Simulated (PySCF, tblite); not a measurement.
# C₇H₁₂Ge: geometry, infrared bands and NMR shifts

Aim: predict the infrared bands and NMR shifts of C₇H₁₂Ge (`C#CCCC[C](=C)[GeH3]`).

Programs: tblite 0.8.0 and PySCF 2.14.0, with density-fitted response routines of our own. Each step states its level of theory. These are calculated values for one molecule in the gas phase, unless marked as measured. Atoms are numbered from 0 throughout.

## (1) The starting structure

20 atoms, charge 0, multiplicity 1; geometry from: force field or distance geometry start.

Bonds of the start (Å): C0–C1 1.21, C1–C2 1.46, C2–C3 1.55, C3–C4 1.54, C4–C5 1.51, C5–C6 1.34, C5–Ge7 1.91, C0–H8 1.05, C2–H9 1.11, C2–H10 1.10, C3–H11 1.10, C3–H12 1.12, C4–H13 1.10, C4–H14 1.11, C6–H15 1.08, C6–H16 1.09, Ge7–H17 1.56, Ge7–H18 1.56, Ge7–H19 1.55.

## (2) Optimising the geometry with GFN2-xTB

The job: settings as JSON, then the geometry in Å.

```
{"job": {"kind": "relax", "xc": "GFN2-xTB", "basis": "xTB"}, "charge": 0, "multiplicity": 1}
C      4.252200     0.522900    -0.771000
C      3.268600    -0.039500    -0.346500
C      2.102400    -0.741400     0.194000
C      0.836900     0.122100    -0.019000
C     -0.404800    -0.601100     0.545100
C     -1.651000     0.221700     0.306800
C     -1.885200     1.327400     1.025900
Ge    -2.921100    -0.330400    -1.015300
H      5.100000     1.022800    -1.149400
H      1.979900    -1.709000    -0.335200
H      2.246700    -0.936700     1.271100
H      0.692000     0.309600    -1.094900
H      0.962700     1.089600     0.522400
H     -0.279700    -0.796400     1.623200
H     -0.515500    -1.573200     0.031400
H     -2.788800     1.909100     0.877400
H     -1.186400     1.656800     1.796400
H     -2.439900    -1.637500    -1.713800
H     -4.294200    -0.593700    -0.330500
H     -3.079900     0.787400    -2.072100
```

Command:

```
OMP_NUM_THREADS=1 python probes_run.py task.json out
```

One launch serves the whole session: the jobs run in the order shown.

Standard output:

```text
step      E/eV     max force
  0    -623.34836    1.328
  1    -623.39438    2.896
  2    -623.44764    1.420
  3    -623.47439    0.839
  4    -623.48751    0.258
  5    -623.49511    0.183
  6    -623.49905    0.189
  7    -623.50224    0.160
  8    -623.50452    0.111
  9    -623.50593    0.095
 10    -623.50719    0.097
 11    -623.50840    0.078
 12    -623.50929    0.078
 13    -623.50982    0.058
 14    -623.51014    0.041
 15    -623.51036    0.036
 16    -623.51053    0.033
 17    -623.51071    0.035
 18    -623.51094    0.038
 19    -623.51123    0.048
 20    -623.51155    0.050
 21    -623.51187    0.045
 22    -623.51221    0.056
 23    -623.51264    0.057
 24    -623.51314    0.055
 25    -623.51363    0.053
 26    -623.51407    0.057
 27    -623.51451    0.054
 28    -623.51504    0.054
 29    -623.51564    0.067
 30    -623.51623    0.062
 31    -623.51686    0.068
 32    -623.51767    0.075
 33    -623.51887    0.087
 34    -623.52051    0.094
 35    -623.52218    0.089
 36    -623.52355    0.074
 37    -623.52481    0.074
 38    -623.52613    0.084
 39    -623.52748    0.098
 40    -623.52890    0.088
 41    -623.53017    0.103
 42    -623.53154    0.097
 43    -623.53280    0.079
 44    -623.53413    0.062
 45    -623.53485    0.077
 46    -623.53599    0.081
 47    -623.53674    0.053
 48    -623.53744    0.059
 49    -623.53810    0.059
 50    -623.53888    0.088
 51    -623.53969    0.066
 52    -623.54027    0.045
 53    -623.54058    0.038
 54    -623.54097    0.062
 55    -623.54151    0.070
 56    -623.54208    0.047
 57    -623.54253    0.047
 58    -623.54289    0.048
 59    -623.54335    0.057
 60    -623.54405    0.068
 61    -623.54486    0.071
 62    -623.54547    0.048
 63    -623.54583    0.046
 64    -623.54613    0.042
 65    -623.54649    0.065
 66    -623.54689    0.062
 67    -623.54722    0.036
 68    -623.54748    0.041
 69    -623.54781    0.046
 70    -623.54828    0.057
 71    -623.54884    0.057
 72    -623.54939    0.059
 73    -623.54991    0.063
 74    -623.55049    0.059
 75    -623.55117    0.074
 76    -623.55178    0.056
 77    -623.55220    0.047
 78    -623.55257    0.046
 79    -623.55306    0.077
 80    -623.55380    0.106
 81    -623.55477    0.101
 82    -623.55571    0.071
 83    -623.55674    0.091
 84    -623.55773    0.080
 85    -623.55956    0.130
 86    -623.56109    0.117
 87    -623.56265    0.092
 88    -623.56374    0.106
 89    -623.56491    0.097
 90    -623.56606    0.109
 91    -623.56759    0.064
 92    -623.56834    0.070
 93    -623.56899    0.066
 94    -623.56961    0.056
 95    -623.57035    0.061
 96    -623.57100    0.047
 97    -623.57145    0.049
 98    -623.57174    0.047
 99    -623.57205    0.053
100    -623.57243    0.066
101    -623.57337    0.056
102    -623.57381    0.052
103    -623.57433    0.055
104    -623.57466    0.060
105    -623.57504    0.092
106    -623.57543    0.044
107    -623.57582    0.046
108    -623.57595    0.026
109    -623.57607    0.027
110    -623.57621    0.034
111    -623.57637    0.031
112    -623.57655    0.048
113    -623.57667    0.021
114    -623.57679    0.024
115    -623.57693    0.039
116    -623.57714    0.058
117    -623.57747    0.062
118    -623.57787    0.041
119    -623.57823    0.032
120    -623.57852    0.044
121    -623.57884    0.050
122    -623.57929    0.063
123    -623.57993    0.063
124    -623.58064    0.056
125    -623.58123    0.053
126    -623.58165    0.052
127    -623.58210    0.053
128    -623.58275    0.065
129    -623.58353    0.107
130    -623.58461    0.095
131    -623.58603    0.109
132    -623.58765    0.093
133    -623.58903    0.102
134    -623.59026    0.153
135    -623.59128    0.079
136    -623.59211    0.057
137    -623.59281    0.065
138    -623.59383    0.106
139    -623.59487    0.124
140    -623.59580    0.087
141    -623.59647    0.057
142    -623.59671    0.071
143    -623.59690    0.055
144    -623.59713    0.027
145    -623.59722    0.020
146    -623.59739    0.018
147    -623.59750    0.022
148    -623.59765    0.030
149    -623.59772    0.030
150    -623.59778    0.021
151    -623.59783    0.013
152    -623.59786    0.012
153    -623.59789    0.010
154    -623.59791    0.011
155    -623.59793    0.011
156    -623.59795    0.009
```

Hardware: 1 thread of Intel Xeon 6975P-C, shared host.

The steps of the relaxation: (not every step is listed)

```csv
step,energy from step 0 (eV),largest force (eV/Å)
0,0.0000,1.3285
1,-0.0460,2.8959
2,-0.0993,1.4197
3,-0.1260,0.8392
4,-0.1392,0.2576
5,-0.1467,0.1828
6,-0.1507,0.1893
7,-0.1539,0.1595
8,-0.1562,0.1111
22,-0.1639,0.0561
36,-0.1752,0.0740
50,-0.1905,0.0876
64,-0.1978,0.0416
78,-0.2042,0.0457
92,-0.2200,0.0703
106,-0.2271,0.0440
120,-0.2302,0.0439
134,-0.2419,0.1526
148,-0.2493,0.0303
151,-0.2495,0.0130
152,-0.2495,0.0121
153,-0.2495,0.0103
154,-0.2495,0.0110
155,-0.2496,0.0114
156,-0.2496,0.0092
```

Distances of close pairs at the start and the end, largest changes first:

| bond | before (Å) | after (Å) | change (Å) |
| --- | --- | --- | --- |
| Ge7–H18 | 1.557 | 1.494 | -0.063 |
| Ge7–H17 | 1.558 | 1.497 | -0.061 |
| Ge7–H19 | 1.546 | 1.497 | -0.050 |
| C5–Ge7 | 1.915 | 1.959 | +0.044 |
| C3–H12 | 1.116 | 1.093 | -0.023 |
| C3–C4 | 1.544 | 1.528 | -0.016 |
| C1–C2 | 1.465 | 1.448 | -0.016 |
| C2–C3 | 1.547 | 1.531 | -0.016 |

The end geometry stands in the next job.

## (3) Harmonic vibrations with GFN2-xTB

The job: settings as JSON, then the geometry in Å.

```
{"job": {"kind": "ir", "xc": "GFN2-xTB", "basis": "xTB"}, "charge": 0, "multiplicity": 1}
C      3.941128     0.311155    -1.359771
C      3.117782    -0.125463    -0.609689
C      2.086236    -0.625550     0.275663
C      0.743134     0.045777    -0.023268
C     -0.372851    -0.475088     0.880472
C     -1.673372     0.193045     0.551896
C     -2.332403     0.929195     1.434199
Ge    -2.366731    -0.048143    -1.264407
H      4.674683     0.683974    -2.009848
H      1.998033    -1.708464     0.145714
H      2.378977    -0.429706     1.311675
H      0.476411    -0.142612    -1.069011
H      0.840036     1.126731     0.106195
H     -0.114135    -0.306270     1.929536
H     -0.480717    -1.554205     0.725382
H     -3.266916     1.406363     1.182856
H     -1.974332     1.088233     2.441217
H     -2.123860    -1.446363    -1.741455
H     -3.835858     0.220304    -1.305099
H     -1.720393     0.867765    -2.256198
```

Standard output:

```text
mode    cm-1     km/mol
  1      33.6      0.10
  2      67.8      0.00
  3      81.0      0.13
  4      95.7      0.06
  5     121.0      0.06
  6     170.6      0.24
  7     227.6      0.19
  8     300.5      0.11
  9     309.8      1.08
 10     317.1      6.60
 11     387.0      6.93
 12     455.0      7.46
 13     520.4     88.80
 14     561.0     11.72
 15     576.9     87.89
 16     641.3     23.76
 17     663.6     18.69
 18     710.5     11.27
 19     775.6     85.66
 20     781.5    339.96
 21     851.5    108.55
 22     867.9     18.00
 23     873.3     91.22
 24     904.2     32.88
 25     953.6      4.92
 26    1005.3      3.04
 27    1052.5      1.88
 28    1063.0      1.28
 29    1087.0      1.55
 30    1110.7      0.92
 31    1191.3      3.44
 32    1233.1      1.68
 33    1245.5      0.30
 34    1268.8      0.54
 35    1310.9      0.35
 36    1352.2      0.71
 37    1414.4      0.15
 38    1452.8      0.97
 39    1477.6      1.07
 40    1481.8      0.08
 41    1679.5      1.96
 42    1975.1    157.87
 43    2054.8    455.89
 44    2074.8    474.53
 45    2298.5     19.05
 46    2923.1     19.07
 47    2930.8     22.34
 48    2943.2     48.01
 49    2954.5      6.76
 50    2959.4    102.90
 51    2974.1     54.96
 52    3058.6     44.49
 53    3085.2     49.49
 54    3400.2      2.89
```

The strongest bands and the atoms that carry them (share of the mass-weighted mode):

```csv
cm⁻¹,km/mol,atoms
520,88.8,"H17 36 %, H18 30 %, H19 11 %"
782,340.0,"H17 31 %, H18 30 %, H19 22 %"
852,108.5,"H17 45 %, H18 35 %, H19 18 %"
873,91.2,"H19 43 %, H18 23 %, H17 17 %"
1975,157.9,"H17 40 %, H19 35 %, H18 25 %"
2055,455.9,"H19 56 %, H17 42 %"
2075,474.5,"H18 73 %, H17 18 %"
2959,102.9,"H13 54 %, H10 23 %, H9 10 %"
```

## (4) NMR shieldings: PBE0/pcSseg-1

Same as in step 3 but for these lines:

```diff
@@ -1,2 +1,2 @@
-{"job": {"kind": "ir", "xc": "GFN2-xTB", "basis": "xTB"}, "charge": 0, "multiplicity": 1}
+{"job": {"kind": "nmr", "xc": "PBE0", "basis": "pcSseg-1"}, "charge": 0, "multiplicity": 1}
 C      3.941128     0.311155    -1.359771
```

Level: GIAO PBE0/pcSseg-1 NMR shielding, non-relativistic, gas phase.

Standard output:

```text
coarse grid: 73344 points
cycle   1  E = -2349.9212877569  dE =  1.929e-01  |g| = 9.288e-01  |ddm| = 4.251e+00
cycle   2  E = -2349.9123002852  dE =  8.987e-03  |g| = 9.062e-01  |ddm| = 1.197e+00
cycle   3  E = -2350.0061461185  dE = -9.385e-02  |g| = 9.425e-02  |ddm| = 6.352e-01
cycle   4  E = -2350.0071181954  dE = -9.721e-04  |g| = 4.603e-02  |ddm| = 1.075e-01
cycle   5  E = -2350.0075896247  dE = -4.714e-04  |g| = 1.730e-02  |ddm| = 4.405e-02
cycle   6  E = -2350.0076604165  dE = -7.079e-05  |g| = 3.001e-03  |ddm| = 1.461e-02
cycle   7  E = -2350.0076623100  dE = -1.894e-06  |g| = 1.331e-03  |ddm| = 3.526e-03
final grid: 155960 points
cycle   8  E = -2350.0077172704  dE =  9.349e-07  |g| = 2.411e-03  |ddm| = 4.383e-03
cycle   9  E = -2350.0077134636  dE =  3.807e-06  |g| = 4.544e-03  |ddm| = 5.693e-03
cycle  10  E = -2350.0077187404  dE = -5.277e-06  |g| = 3.093e-04  |ddm| = 3.658e-03
cycle  11  E = -2350.0077187622  dE = -2.177e-08  |g| = 5.985e-05  |ddm| = 2.608e-04
cycle  12  E = -2350.0077187630  dE = -8.677e-10  |g| = 1.018e-05  |ddm| = 5.018e-05
converged SCF energy = -2350.0077187630

GIAO shielding tensors (ppm)
atom      isotropic    diamagn.    paramagn.     s11        s22        s33       span
  0 C      111.875     257.182    -145.307     40.064     42.184    253.378    213.314
  1 C       98.064     258.029    -159.965     -5.719      3.192    296.717    302.436
  2 C      164.892     249.077     -84.185    150.566    163.230    180.879     30.313
  3 C      149.852     253.097    -103.245    132.052    146.237    171.268     39.217
  4 C      139.954     247.781    -107.827    122.434    133.097    164.331     41.897
  5 C       32.008     263.360    -231.353    -79.396     16.748    158.671    238.067
  6 C       53.660     250.843    -197.183    -58.426     76.397    143.009    201.435
  7 Ge    1565.691    2755.425   -1189.734   1451.127   1557.656   1688.289    237.162
  8 H       30.314      34.007      -3.693     25.005     25.181     40.757     15.752
  9 H       29.536      28.263       1.273     24.518     29.757     34.333      9.816
 10 H       29.449      27.830       1.619     23.908     29.660     34.779     10.872
 11 H       29.849      34.373      -4.524     23.851     30.733     34.964     11.112
 12 H       30.174      34.100      -3.926     25.978     31.314     33.231      7.254
 13 H       29.526      33.610      -4.084     25.263     29.806     33.509      8.246
 14 H       29.398      32.365      -2.967     26.077     29.476     32.642      6.565
 15 H       26.089      30.065      -3.976     22.807     23.625     31.835      9.028
 16 H       25.592      31.327      -5.735     22.002     24.686     30.090      8.089
 17 H       27.980      29.295      -1.315     21.301     23.891     38.748     17.447
 18 H       28.050      29.349      -1.299     21.394     22.870     39.886     18.492
 19 H       27.647      29.667      -2.020     20.883     23.745     38.314     17.431
```

It took 44 s on 1 thread of Intel Xeon 6975P-C, shared host; peak memory 0.97 GiB.

Shifts follow as δ = σ(reference) − σ, with reference shieldings (ppm) from runs at the same level and on the same kind of geometry: 1H TMS 31.72, 13C TMS 186.9, 73Ge GeMe4 1331. The references are single molecules in the gas phase. Atoms listed in one row are averaged.

| atoms | environment | σ (ppm) | δ (ppm) |
| --- | --- | --- | --- |
| C5 | fully substituted alkene carbon | 32.0 | 154.9 |
| C6 | terminal =CH2 carbon | 53.7 | 133.3 |
| C1 | alkyne carbon | 98.1 | 88.9 |
| C0 | terminal alkyne carbon | 111.9 | 75.0 |
| C4 | allylic sp3 CH2 | 140.0 | 47.0 |
| C3 | sp3 CH2 | 149.9 | 37.1 |
| C2 | propargylic sp3 CH2 | 164.9 | 22.0 |
| H16 | hydrogen on a terminal =CH2 carbon | 25.59 | 6.12 |
| H15 | hydrogen on a terminal =CH2 carbon | 26.09 | 5.63 |
| H17, H18, H19 | hydrogen on a germanium bonded to C | 27.89 | 3.82 |
| H13, H14 | hydrogen on an allylic sp3 CH2 | 29.46 | 2.25 |
| H9, H10 | hydrogen on a propargylic sp3 CH2 | 29.49 | 2.22 |
| H11, H12 | hydrogen on an sp3 CH2 | 30.01 | 1.71 |
| H8 | hydrogen on a terminal alkyne carbon | 30.31 | 1.40 |
| Ge7 | germanium bonded to C, 3 H | 1566 | -235 |

The run also stored atomic charges by several schemes (e):

| atoms | Mulliken | IAO | Hirshfeld | ESP fit |
| --- | --- | --- | --- | --- |
| C0 | -0.39 | -0.26 | -0.13 | -0.58 |
| C1 | 0.18 | -0.02 | -0.04 | 0.14 |
| C2 | -0.14 | -0.27 | -0.05 | -0.28 |
| C3 | -0.28 | -0.23 | -0.06 | 0.25 |
| C4 | -0.10 | -0.25 | -0.07 | -0.16 |
| C5 | -0.61 | -0.20 | -0.07 | 0.00 |
| C6 | -0.06 | -0.31 | -0.10 | -0.49 |
| Ge7 | 0.33 | 0.46 | 0.30 | 0.22 |

Mayer bond orders: C0–C1 2.52, C1–C2 1.10, C2–C3 1.04, C3–C4 1.01, C4–C5 1.03, C5–C6 1.98, C5–Ge7 0.83.

Orbitals, density, ELF and potential are computed afterwards from the orbital file.

Frontier orbitals at PBE0/pcSseg-1, with the share of their density that lies nearest to each atom:

```csv
orbital,energy (eV),lies on
HOMO,-7.52,"C5, C6 about 23 % each; C0 15 %; C1 12 %"
LUMO,-0.14,"C5, C6 about 29 % each; H15, H16 about 8 % each"
```

ELF in a plane through or near 8 of the atoms.

Values, 10 rows by 14 columns:
```
0.00 0.00 0.00 0.00 0.00 0.00 0.00 0.00 0.00 0.00 0.00 0.00 0.00 0.00
0.00 0.00 0.00 0.00 0.00 0.00 0.00 0.00 0.00 0.00 0.00 0.00 0.00 0.00
0.00 0.00 0.00 0.00 0.16 0.52 0.01 0.94 0.01 0.49 0.04 0.00 0.00 0.00
0.00 0.00 0.00 0.01 0.85 1.00 0.03 0.99 0.07 0.58 0.27 0.01 0.00 0.00
0.00 0.00 0.17 0.52 0.62 0.38 0.54 0.53 0.78 0.90 0.39 0.02 0.00 0.00
0.00 0.00 0.37 0.86 0.22 0.44 0.38 0.34 0.75 0.65 0.03 0.00 0.00 0.00
0.00 0.00 0.22 0.66 0.65 0.02 1.00 0.16 0.17 0.63 0.99 0.97 0.00 0.00
0.00 0.00 0.02 0.16 0.16 0.00 0.02 0.06 0.67 0.20 0.99 0.93 0.00 0.00
0.00 0.00 0.00 0.00 0.00 0.00 0.00 0.04 0.34 0.06 0.11 0.01 0.00 0.00
0.00 0.00 0.00 0.00 0.00 0.00 0.00 0.00 0.00 0.00 0.00 0.00 0.00 0.00
```
The map spans 14.9 Å across and 10.1 Å up, centred on the molecule. Atoms in the plane (x, y in Å): C1 (-3.2, -0.1), C3 (-0.7, 0.1), C5 (1.7, 0.3), Ge7 (2.2, -1.6), H10 (-2.2, 1.7), H11 (-0.6, -1.0), H13 (0.4, 1.9), H18 (3.6, -1.8).

On the surface of density 0.002 e/bohr³ the electrostatic potential runs from -0.85 V near C0 to 1.11 V near H8.

## (5) Outcome

| quantity | value |
| --- | --- |
| strongest single infrared mode (GFN2-xTB) | 2075 cm⁻¹, 475 km/mol |
| zero-point energy (GFN2-xTB) | 97.7 kcal/mol |
| 13C shifts against TMS (PBE0/pcSseg-1) | 154.9, 133.3, 88.9, 75.0, 47.0, 37.1, 22.0 ppm |
| 1H shifts against TMS (PBE0/pcSseg-1, means over atoms taken as alike) | 6.12, 5.63, 3.82, 2.25, 2.22, 1.71, 1.40 ppm |
| 73Ge shifts against GeMe4 (PBE0/pcSseg-1) | -235 ppm |
| surface potential, least and greatest | -0.85 V and 1.11 V |

**Reading.** Relaxing lowered the energy by 0.250 eV in 156 steps; the close pair that moved most is Ge7–H18, from 1.557 to 1.494 Å. No mode is imaginary among the 54: a minimum at this level. The strongest single mode, at 2075 cm⁻¹, moves mainly H18. GFN2-xTB is a fitted tight-binding method: band positions and strengths are rough. Its intensities can rank the bands wrongly. The most deshielded carbon is C5 (fully substituted alkene carbon), at 154.9 ppm: the olefinic region. At PBE0/pcSseg-1: Shielding is most anisotropic at C1 (span 302 ppm, paramagnetic term -160 ppm). Spin-orbit coupling is left out, which matters for shieldings and couplings at and beside the heavy atoms.
